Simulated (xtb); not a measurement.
**CH7BFNSi (SMILES C[SiH2]B(N)F): GFN2-xTB**

Aim: the vertical ionisation energy of CH7BFNSi at GFN2-xTB, from 2 runs. 

The calculation is run with xtb 6.7.1.

22 further runs of the same task are left out: 22 set aside as unsound or not needed.

## 1. The molecule

The species is CH7BFNSi (12 atoms), meant as a singlet with charge 0. As SMILES, `C[SiH2]B(N)F`. The shape is that of a PBE0-D4/def2-TZVP optimisation. This is one conformer, not always the lowest.

Bond lengths: C1–Si2 1.878 Å, Si2–B3 2.032 Å, B3–N4 1.392 Å, B3–F5 1.347 Å, C1–H6 1.092 Å, C1–H7 1.092 Å, C1–H8 1.092 Å, Si2–H9 1.495 Å, Si2–H10 1.493 Å, N4–H11 1.008 Å, N4–H12 1.004 Å. Some angles: C1–Si2–B3 112.0°, Si2–B3–N4 123.3°, Si2–B3–F5 119.4°, N4–B3–F5 117.3°, C1–Si2–H9 109.9°, C1–Si2–H10 109.3°, B3–Si2–H9 109.5°, B3–Si2–H10 109.4°, Si2–C1–H6 110.9°, Si2–C1–H7 111.1°.

## 2. Energy and forces at GFN2-xTB

Contents of in.coord:

```
$coord angs
    -1.8313000     0.4186000    -0.7598000  C
    -0.5236000    -0.7281000    -0.0510000  Si
     1.0173000     0.2977000     0.7859000  B
     2.3540000     0.0476000     0.4879000  N
     0.7550000     1.2749000     1.6750000  F
    -1.4153000     1.0388000    -1.5568000  H
    -2.6702000    -0.1471000    -1.1702000  H
    -2.2148000     1.0824000     0.0184000  H
    -0.0003000    -1.6274000    -1.1244000  H
    -1.1475000    -1.6109000     0.9787000  H
     3.1117000     0.5561000     0.9165000  H
     2.6419000    -0.6577000    -0.1662000  H
$end
```

Launch:

```sh
$ xtb in.coord --uhf 0 --json --grad > run.log 2> xtb.err
```

The log of the run:

```text
* xtb version 6.7.1
[...]
          :  # basis functions                  33          :
[...]
          :  # electrons                        30          :
[...]
          :  Hamiltonian                  GFN2-xTB          :
[...]
          :  net charge                          0          :
          :  unpaired electrons                  0          :
[...]
   *** convergence criteria satisfied after 13 iterations ***
[...]
         ::                     SUMMARY                     ::
         :::::::::::::::::::::::::::::::::::::::::::::::::::::
         :: total energy             -16.381632239010 Eh    ::
         :: gradient norm              0.033985688286 Eh/a0 ::
         :: HOMO-LUMO gap              4.161964952624 eV    ::
         ::.................................................::
         :: SCC energy               -16.537745797157 Eh    ::
         :: -> isotropic ES            0.055018923866 Eh    ::
         :: -> anisotropic ES          0.004849655564 Eh    ::
         :: -> anisotropic XC          0.002990724666 Eh    ::
         :: -> dispersion             -0.005995523909 Eh    ::
         :: repulsion energy           0.156113558147 Eh    ::
         :: add. restraining           0.000000000000 Eh    ::
         :: total charge               0.000000000000 e     ::
         :::::::::::::::::::::::::::::::::::::::::::::::::::::
[...]
        15        2.0000           -0.3624986              -9.8641 (HOMO)
        16                         -0.2095492              -5.7021 (LUMO)
[...]
     #   Z          covCN         q      C6AA      α(0)
     1   6 C        3.650    -0.200    24.805     7.154
     2  14 Si       3.611     0.390   100.712    19.266
     3   5 B        2.477     0.303    19.163     7.727
     4   7 N        2.562    -0.344    28.870     7.980
     5   9 F        0.723    -0.320    12.559     4.185
     6   1 H        0.924     0.023     2.693     2.566
     7   1 H        0.924     0.024     2.668     2.554
     8   1 H        0.924     0.029     2.607     2.525
     9   1 H        0.908    -0.129     6.688     4.045
    10   1 H        0.909    -0.113     6.058     3.850
    11   1 H        0.860     0.173     1.252     1.753
    12   1 H        0.860     0.163     1.317     1.798
[...]
molecular dipole:
                 x           y           z       tot (Debye)
 q only:        0.678      -0.509      -0.437
   full:        0.836      -0.126      -0.405       2.383
molecular quadrupole (traceless):
[...]
          | TOTAL ENERGY              -16.381632239010 Eh   |
          | GRADIENT NORM               0.033985688286 Eh/α |
          | HOMO-LUMO GAP               4.161964952624 eV   |
           -------------------------------------------------
[...]
```

Standard error:

```text
normal termination of xtb
```

It took 0.051 s on 1 thread of Intel Xeon Platinum 8488C (Sapphire Rapids), shared host.

## 3. The doublet cation at the same level

Contents of input.xyz:

```xyz
12
CH7BFNSi
C     -1.83130000     0.41860000    -0.75980000
Si    -0.52360000    -0.72810000    -0.05100000
B      1.01730000     0.29770000     0.78590000
N      2.35400000     0.04760000     0.48790000
F      0.75500000     1.27490000     1.67500000
H     -1.41530000     1.03880000    -1.55680000
H     -2.67020000    -0.14710000    -1.17020000
H     -2.21480000     1.08240000     0.01840000
H     -0.00030000    -1.62740000    -1.12440000
H     -1.14750000    -1.61090000     0.97870000
H      3.11170000     0.55610000     0.91650000
H      2.64190000    -0.65770000    -0.16620000
```

Launch:

```sh
$ xtb input.xyz -c 1 -u 1 --grad | tee out.txt
```

The log of the run:

```text
* xtb version 6.7.1
[...]
          :  # basis functions                  33          :
[...]
          :  # electrons                        29          :
[...]
          :  Hamiltonian                  GFN2-xTB          :
[...]
          :  net charge                          1          :
          :  unpaired electrons                  1          :
[...]
   *** convergence criteria satisfied after 15 iterations ***
[...]
         ::                     SUMMARY                     ::
         :::::::::::::::::::::::::::::::::::::::::::::::::::::
         :: total energy             -15.909247658703 Eh    ::
         :: gradient norm              0.084774011486 Eh/a0 ::
         :: HOMO-LUMO gap              3.959593937313 eV    ::
         ::.................................................::
         :: SCC energy               -16.065361216850 Eh    ::
         :: -> isotropic ES            0.138524840697 Eh    ::
         :: -> anisotropic ES         -0.008213305276 Eh    ::
         :: -> anisotropic XC          0.001025008205 Eh    ::
         :: -> dispersion             -0.004837847840 Eh    ::
         :: repulsion energy           0.156113558147 Eh    ::
         :: add. restraining           0.000000000000 Eh    ::
         :: total charge               1.000000000000 e     ::
         :::::::::::::::::::::::::::::::::::::::::::::::::::::
[...]
        15        1.0000           -0.5819225             -15.8349 (HOMO)
        16                         -0.4364101             -11.8753 (LUMO)
[...]
     #   Z          covCN         q      C6AA      α(0)
     1   6 C        3.650    -0.218    25.215     7.213
     2  14 Si       3.611     0.505    97.822    18.987
     3   5 B        2.477     0.381    18.065     7.502
     4   7 N        2.562    -0.293    27.587     7.800
     5   9 F        0.723    -0.198    11.222     3.956
     6   1 H        0.924     0.108     1.712     2.046
     7   1 H        0.924     0.120     1.616     1.988
     8   1 H        0.924     0.113     1.670     2.021
     9   1 H        0.908    -0.009     3.232     2.812
    10   1 H        0.909     0.009     2.911     2.669
    11   1 H        0.860     0.257     0.856     1.449
    12   1 H        0.860     0.226     0.982     1.552
[...]
molecular dipole:
                 x           y           z       tot (Debye)
 q only:        0.656      -0.754      -0.234
   full:        0.858      -0.522      -0.098       2.565
molecular quadrupole (traceless):
[...]
          | TOTAL ENERGY              -15.909247658703 Eh   |
          | GRADIENT NORM               0.084774011486 Eh/α |
          | HOMO-LUMO GAP               3.959593937313 eV   |
           -------------------------------------------------
[...]
```

Standard error:

```text
normal termination of xtb
```

Run time: 0.043 s. Hardware: 1 thread of Intel Xeon Platinum 8488C (Sapphire Rapids), shared host.

## 4. What came out

At GFN2-xTB:

| quantity | value |
| --- | --- |
| singlet CH7BFNSi: total energy | -16.38163 Eh |
| singlet CH7BFNSi: dipole moment | 2.38 D |
| singlet CH7BFNSi: HOMO energy | -9.86 eV |
| singlet CH7BFNSi: LUMO energy | -5.70 eV |
| singlet CH7BFNSi: HOMO–LUMO gap | 4.16 eV |
| singlet CH7BFNSi: dispersion energy | -15.74 kJ/mol |
| singlet CH7BFNSi: largest force on an atom | 1.300 eV/Å |
| singlet CH7BFNSi: mean polarisability (D4 model) | 65.4 bohr³ |
| doublet cation: total energy | -15.90925 Eh |
| doublet cation: HOMO energy (partly filled) | -15.83 eV |
| doublet cation: LUMO energy | -11.88 eV |
| doublet cation: dispersion energy | -12.70 kJ/mol |
| doublet cation: largest force on an atom | 2.874 eV/Å |
| doublet cation: mean polarisability (D4 model) | 60.0 bohr³ |
| vertical ionisation energy (to the doublet cation) | 12.854 eV |

What this shows: The vertical ionisation energy comes to 12.85 eV (296 kcal/mol). The largest force (singlet CH7BFNSi) is 1.30 eV/Å: the shape isn't a stationary point for this species at this level. No empirical shift is applied, and without it xTB methods put this difference several eV too high. Mulliken charges (singlet CH7BFNSi) run from -0.34 on N4 to +0.39 on Si2. Mulliken charges (doublet cation) run from -0.29 on N4 to +0.50 on Si2.
